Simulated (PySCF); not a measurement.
# C₂HBrO: NMR shieldings

Aim: compute the NMR shieldings of C₂HBrO (`O=C=CBr`).

Computed with PySCF 2.14.0 and routines of our own; the level stands in each step. Atoms count from 0.

## (1) The starting structure

5 atoms, charge 0, multiplicity 1; geometry from: GFN2-xTB.

## (2) Optimising the geometry at PBE0-D3(BJ)/def2-SVP

The job: settings as JSON, then the geometry in Å.

```
{"job": {"xc": "PBE0", "basis": "def2-SVP", "d3": "d3bj", "grid": 1, "maxiter": 30, "shake": 0.01, "kind": "geom"}, "charge": 0, "multiplicity": 1}
O      1.989360    -0.471670     0.001600
C      0.860740    -0.095910    -0.004460
C     -0.393020     0.283060    -0.012800
Br    -1.706730    -1.044360    -0.014310
H     -0.716780     1.294900    -0.007930
```

On the command line:

```sh
OMP_NUM_THREADS=1 python heavy_run.py task.json out
```

One launch serves the whole session: the jobs run in the order shown.

Log:

```text
step   0  E = -2725.25060150  max force = 0.061790
step   1  E = -2725.25220180  max force = 0.007570
step   2  E = -2725.25289718  max force = 0.007708
step   3  E = -2725.25314739  max force = 0.001963
step   4  E = -2725.25316556  max force = 0.000869
step   5  E = -2725.25316912  max force = 0.000284
optimisation converged
```

Run time: 17 s. Hardware: 1 thread of Intel Xeon Platinum 8259CL at 2.50GHz, shared host; peak memory 0.34 GiB.

Relaxation path:

```csv
step,energy from step 0 (eV),largest force component (eV/Å)
0,0.0000,3.1774
1,-0.0435,0.3893
2,-0.0625,0.3964
3,-0.0693,0.1009
4,-0.0698,0.0447
5,-0.0699,0.0146
```

Distances of close pairs at the start and the end, largest changes first:

```csv
bond,before (Å),after (Å),change (Å)
O0–C1,1.190,1.160,-0.030
C2–H4,1.062,1.090,+0.028
C2–Br3,1.868,1.877,+0.009
C1–C2,1.310,1.319,+0.009
```

The next job starts from the end point, and lists it.

```csv
at the end point,value
point group (found at 0.08 Å tolerance),Cs
"rotational constants (GHz, main isotopes)","31.970, 2.065, 1.940"
dipole moment (D),1.09
```

## (3) NMR shieldings: PBE/pcJ-1 Br:dyall-v2z (PBE), spin–orbit

The job: settings as JSON, then the geometry in Å.

```
{"job": {"kind": "hnmr", "xc": "PBE", "basis": {"default": "pcJ-1", "Br": "dyall-v2z"}, "rel": "so"}, "charge": 0, "multiplicity": 1}
O      2.001380    -0.350553    -0.003306
C      0.874252    -0.077232    -0.005304
C     -0.406899     0.234615    -0.007786
Br    -1.708762    -1.117443    -0.013112
H     -0.726545     1.276588    -0.008414
```

With the program's defaults for keys left out, this is: PBE/pcJ-1 Br:dyall-v2z GIAO NMR shielding, X2C with spin-orbit coupling, screened-nuclear two-electron part, Gaussian nuclei, gas phase.

Log:

```text
spin-free SCF
coarse grid: 25344 points
cycle   1  E = -2757.7901698206  dE =  5.100e-01  |g| = 7.257e-01  |ddm| = 2.325e+00
cycle   2  E = -2757.0858947553  dE =  7.043e-01  |g| = 2.001e+00  |ddm| = 1.614e+00
cycle   3  E = -2757.8381164476  dE = -7.522e-01  |g| = 3.751e-01  |ddm| = 1.419e+00
cycle   4  E = -2757.8621741377  dE = -2.406e-02  |g| = 2.184e-01  |ddm| = 4.261e-01
cycle   5  E = -2757.8737526887  dE = -1.158e-02  |g| = 3.331e-02  |ddm| = 1.778e-01
cycle   6  E = -2757.8739727182  dE = -2.200e-04  |g| = 1.082e-02  |ddm| = 3.464e-02
cycle   7  E = -2757.8740042658  dE = -3.155e-05  |g| = 4.242e-03  |ddm| = 1.610e-02
cycle   8  E = -2757.8740090062  dE = -4.740e-06  |g| = 1.108e-03  |ddm| = 5.596e-03
final grid: 52072 points
cycle   9  E = -2757.8742183721  dE =  1.063e-07  |g| = 1.880e-03  |ddm| = 1.563e-03
cycle  10  E = -2757.8742159525  dE =  2.420e-06  |g| = 3.785e-03  |ddm| = 3.194e-03
cycle  11  E = -2757.8742183400  dE = -2.388e-06  |g| = 1.405e-03  |ddm| = 3.123e-03
cycle  12  E = -2757.8742186941  dE = -3.541e-07  |g| = 2.934e-04  |ddm| = 9.272e-04
cycle  13  E = -2757.8742186984  dE = -4.244e-09  |g| = 1.606e-04  |ddm| = 2.383e-04
cycle  14  E = -2757.8742187048  dE = -6.453e-09  |g| = 1.224e-05  |ddm| = 1.274e-04
converged SCF energy = -2757.8742187048
two-component SCF
cycle   1  E = -2757.8073093819  dE = -2.758e+03  |FDS-SDF| = 2.196e+01
cycle   2  E = -2757.9525663991  dE = -1.453e-01  |FDS-SDF| = 7.941e-03
cycle   3  E = -2757.9525661793  dE =  2.198e-07  |FDS-SDF| = 2.766e-03
cycle   4  E = -2757.9525660433  dE =  1.360e-07  |FDS-SDF| = 1.988e-03
cycle   5  E = -2757.9525666988  dE = -6.555e-07  |FDS-SDF| = 9.156e-04
cycle   6  E = -2757.9525668529  dE = -1.541e-07  |FDS-SDF| = 2.997e-04
cycle   7  E = -2757.9525668708  dE = -1.790e-08  |FDS-SDF| = 4.874e-05
converged, E = -2757.9525668708

Field gradients (au) and densities at the nuclei (bohr^-3)
atom        Vxx        Vyy        Vzz        centre      nuclear mean
  0 O      0.2851     0.8116    -1.0967        312.028        312.017
  1 C     -0.1163    -0.3904     0.5067        126.525        126.523
  2 C      0.0082     0.4031    -0.4113        125.966        125.964
  3 Br    -4.5504    -4.9241     9.4744      40852.385      40792.451
  4 H     -0.1252    -0.1806     0.3058          0.460          0.460
without picture change
  3 Br                           9.7919                     66307.231

Core orbital energies (eV)
atom   shell        mean    spread
  3 Br 1s       -13301.419   0.000
  3 Br 2s        -1730.650   0.000
  3 Br 3s         -237.319   0.000
  3 Br 4s          -20.727   0.000
  3 Br 2p1/2     -1558.106   0.000
  3 Br 2p3/2     -1511.092   0.097
  3 Br 3p1/2      -177.422   0.000
  3 Br 3p3/2      -170.611   0.302
  3 Br 3d3/2       -66.812   0.304
  3 Br 3d5/2       -65.746   0.414

vertical triplet (scalar unrestricted SCF): 2.211 eV

Shielding tensors (ppm)
atom      isotropic    diamagn.    paramagn.     s11        s22        s33       span
  0 O       -78.92      399.86     -478.78    -226.19    -147.22     136.66     362.86
  1 C       -24.29      257.98     -282.27     -94.26     -54.53      75.92     170.19
  2 C       167.56      254.24      -86.68     150.87     171.48     180.34      29.47
  3 Br     2712.87     2984.63     -271.76    2443.85    2630.37    3064.39     620.53
  4 H        27.68       28.15       -0.47      21.26      24.36      37.43      16.17
```

Run time: 28 s. Hardware: 1 thread of Intel Xeon Platinum 8259CL at 2.50GHz, shared host; peak memory 0.78 GiB.

In short:

```csv
quantity,value
energy from spin-orbit coupling,-0.0783 Eh
```

The fields below are evaluated on a grid from the run's orbitals.

Frontier orbitals at PBE/dyall-v2z+pcJ-1, with the share of their density that lies nearest to each atom:

```csv
orbital,energy (eV),lies on
HOMO,-5.58,Br3 33 %; C2 30 %; O0 17 %
LUMO,-3.19,C1 36 %; Br3 28 %; O0 22 %
```

ELF in a plane through or near 5 of the atoms.

Ten even steps from ' ' (0.00) to '@' (1.00):
```
                                                        
                                                        
                                                        
                                                        
                          ..##@@@@##--                  
                          ==@@@@@@@@%%::                
                          ==@@@@@@@@##..                
          ..::::------::::--%%@@@@%%==                  
          --==++++**++++**++--++##**::  ..::::..        
        ::**######%%++::**%%++@@::++--==******==..      
      ..--%%%%++==##++++--%%==--####++++%%%%%%**--..    
      ..--%%%%##==####====++--++**::--==--%%%%**==..    
        ::##%%%%######++--::..==++--**##--**%%++--..    
          --++**++==--::    ::**##--++++::****--..      
            ..::::....      --##%%%%**++**++--..        
                            --**##%%%%##++--..          
                            ..--++++++==::..            
                              ..::----::                
                                                        
                                                        
```
The map spans 9.2 Å across and 7.8 Å up, centred on the molecule. Atoms in the plane (x, y in Å): O0 (-2.0, -0.4), C1 (-0.9, -0.1), C2 (0.4, 0.3), Br3 (1.7, -1.1), H4 (0.7, 1.3).

log10 of the density (e/Å³) in the same plane.

Values, 10 rows by 14 columns:
```
-4.0 -4.0 -4.0 -4.0 -4.0 -4.0 -4.0 -4.0 -4.0 -4.0 -4.0 -4.0 -4.0 -4.0
-4.0 -4.0 -4.0 -4.0 -4.0 -4.0 -3.6 -3.1 -3.0 -3.4 -4.0 -4.0 -4.0 -4.0
-4.0 -4.0 -4.0 -4.0 -3.6 -3.1 -2.4 -1.7 -1.5 -2.1 -3.2 -4.0 -4.0 -4.0
-4.0 -4.0 -3.2 -2.3 -1.9 -1.7 -1.3 -0.3  0.2 -1.1 -2.3 -3.0 -4.0 -4.0
-4.0 -3.2 -2.0 -1.1 -0.6 -0.4 -0.2  0.3  0.2 -0.8 -1.5 -1.8 -2.7 -4.0
-4.0 -2.5 -1.3  0.3  1.3  0.6  0.5  0.2  0.1  0.0 -0.2 -0.8 -1.8 -3.1
-4.0 -2.8 -1.5 -0.2  0.2 -0.2 -0.6 -0.7 -0.1  1.9  0.8 -0.4 -1.6 -2.9
-4.0 -4.0 -2.7 -1.8 -1.5 -1.7 -2.0 -1.3 -0.5  0.1 -0.2 -0.9 -2.0 -3.3
-4.0 -4.0 -4.0 -3.8 -3.5 -3.5 -3.1 -2.1 -1.6 -1.3 -1.5 -2.1 -3.0 -4.0
-4.0 -4.0 -4.0 -4.0 -4.0 -4.0 -4.0 -3.3 -2.8 -2.5 -2.8 -3.3 -4.0 -4.0
```
The map spans 9.2 Å across and 7.8 Å up, centred on the molecule. Atoms in the plane (x, y in Å): O0 (-2.0, -0.4), C1 (-0.9, -0.1), C2 (0.4, 0.3), Br3 (1.7, -1.1), H4 (0.7, 1.3).

On the surface of density 0.002 e/bohr³ the electrostatic potential runs from -0.60 V near O0 to 1.56 V near H4.

## (4) NMR shieldings: KT2/pcJ-1 Br:dyall-v2z (KT2), spin–orbit

The job: settings as JSON, then the geometry in Å.

```
{"job": {"kind": "hnmr", "xc": "KT2", "basis": {"default": "pcJ-1", "Br": "dyall-v2z"}, "rel": "so"}, "charge": 0, "multiplicity": 1}
O      2.001380    -0.350553    -0.003306
C      0.874252    -0.077232    -0.005304
C     -0.406899     0.234615    -0.007786
Br    -1.708762    -1.117443    -0.013112
H     -0.726545     1.276588    -0.008414
```

Level: KT2/pcJ-1 Br:dyall-v2z GIAO NMR shielding, X2C with spin-orbit coupling, screened-nuclear two-electron part, Gaussian nuclei, gas phase.

Log:

```text
spin-free SCF
coarse grid: 25344 points
cycle   1  E = -2770.9138941352  dE =  5.431e-01  |g| = 1.316e+00  |ddm| = 2.322e+00
cycle   2  E = -2770.0734671487  dE =  8.404e-01  |g| = 2.181e+00  |ddm| = 1.849e+00
cycle   3  E = -2770.8333385914  dE = -7.599e-01  |g| = 9.355e-01  |ddm| = 1.956e+00
cycle   4  E = -2770.9860277274  dE = -1.527e-01  |g| = 3.985e-01  |ddm| = 8.166e-01
cycle   5  E = -2771.0153049755  dE = -2.928e-02  |g| = 1.538e-01  |ddm| = 3.883e-01
cycle   6  E = -2771.0207878285  dE = -5.483e-03  |g| = 3.848e-02  |ddm| = 1.457e-01
cycle   7  E = -2771.0210095289  dE = -2.217e-04  |g| = 5.382e-03  |ddm| = 2.362e-02
cycle   8  E = -2771.0210151212  dE = -5.592e-06  |g| = 1.937e-03  |ddm| = 6.346e-03
final grid: 52072 points
cycle   9  E = -2771.0208856554  dE =  5.987e-08  |g| = 4.069e-02  |ddm| = 6.444e-03
cycle  10  E = -2771.0208598409  dE =  2.581e-05  |g| = 1.168e-02  |ddm| = 1.328e-02
cycle  11  E = -2771.0206709064  dE =  1.889e-04  |g| = 3.205e-02  |ddm| = 3.153e-02
cycle  12  E = -2771.0208874933  dE = -2.166e-04  |g| = 3.206e-03  |ddm| = 2.196e-02
cycle  13  E = -2771.0208900067  dE = -2.513e-06  |g| = 1.595e-04  |ddm| = 3.354e-03
cycle  14  E = -2771.0208900111  dE = -4.455e-09  |g| = 3.100e-05  |ddm| = 1.391e-04
converged SCF energy = -2771.0208900111
two-component SCF
cycle   1  E = -2770.9536848064  dE = -2.771e+03  |FDS-SDF| = 2.202e+01
cycle   2  E = -2771.0992483181  dE = -1.456e-01  |FDS-SDF| = 8.120e-03
cycle   3  E = -2771.0992481645  dE =  1.536e-07  |FDS-SDF| = 2.621e-03
cycle   4  E = -2771.0992479734  dE =  1.911e-07  |FDS-SDF| = 1.946e-03
cycle   5  E = -2771.0992485281  dE = -5.547e-07  |FDS-SDF| = 1.017e-03
cycle   6  E = -2771.0992487332  dE = -2.052e-07  |FDS-SDF| = 2.829e-04
cycle   7  E = -2771.0992487492  dE = -1.597e-08  |FDS-SDF| = 4.475e-05
converged, E = -2771.0992487492

Field gradients (au) and densities at the nuclei (bohr^-3)
atom        Vxx        Vyy        Vzz        centre      nuclear mean
  0 O      0.3488     0.8497    -1.1985        321.066        321.056
  1 C     -0.1005    -0.4104     0.5109        131.607        131.605
  2 C      0.0096     0.4036    -0.4132        131.056        131.053
  3 Br    -4.4030    -4.8528     9.2558      41423.385      41358.358
  4 H     -0.1230    -0.1793     0.3023          0.476          0.476
without picture change
  3 Br                           9.5675                     67351.704

Core orbital energies (eV)
atom   shell        mean    spread
  3 Br 1s       -13348.881   0.000
  3 Br 2s        -1740.326   0.000
  3 Br 3s         -240.713   0.000
  3 Br 4s          -20.844   0.000
  3 Br 2p1/2     -1565.485   0.000
  3 Br 2p3/2     -1518.286   0.088
  3 Br 3p1/2      -179.930   0.000
  3 Br 3p3/2      -173.097   0.294
  3 Br 3d3/2       -68.390   0.294
  3 Br 3d5/2       -67.315   0.400

Shielding tensors (ppm)
atom      isotropic    diamagn.    paramagn.     s11        s22        s33       span
  0 O       -54.52      403.17     -457.68    -194.38    -117.88     148.71     343.09
  1 C        -7.96      261.20     -269.16     -73.49     -41.16      90.78     164.28
  2 C       176.67      257.91      -81.23     162.47     180.52     187.03      24.57
  3 Br     2743.55     2991.31     -247.76    2484.89    2665.68    3080.10     595.21
  4 H        27.67       28.11       -0.44      21.04      24.41      37.56      16.52
```

Wall time 21 s (1 thread of Intel Xeon Platinum 8259CL at 2.50GHz, shared host); peak memory 0.79 GiB.

Key values:

```csv
quantity,value
energy from spin-orbit coupling,-0.0784 Eh
```

(Continued in part 2 of 2.)
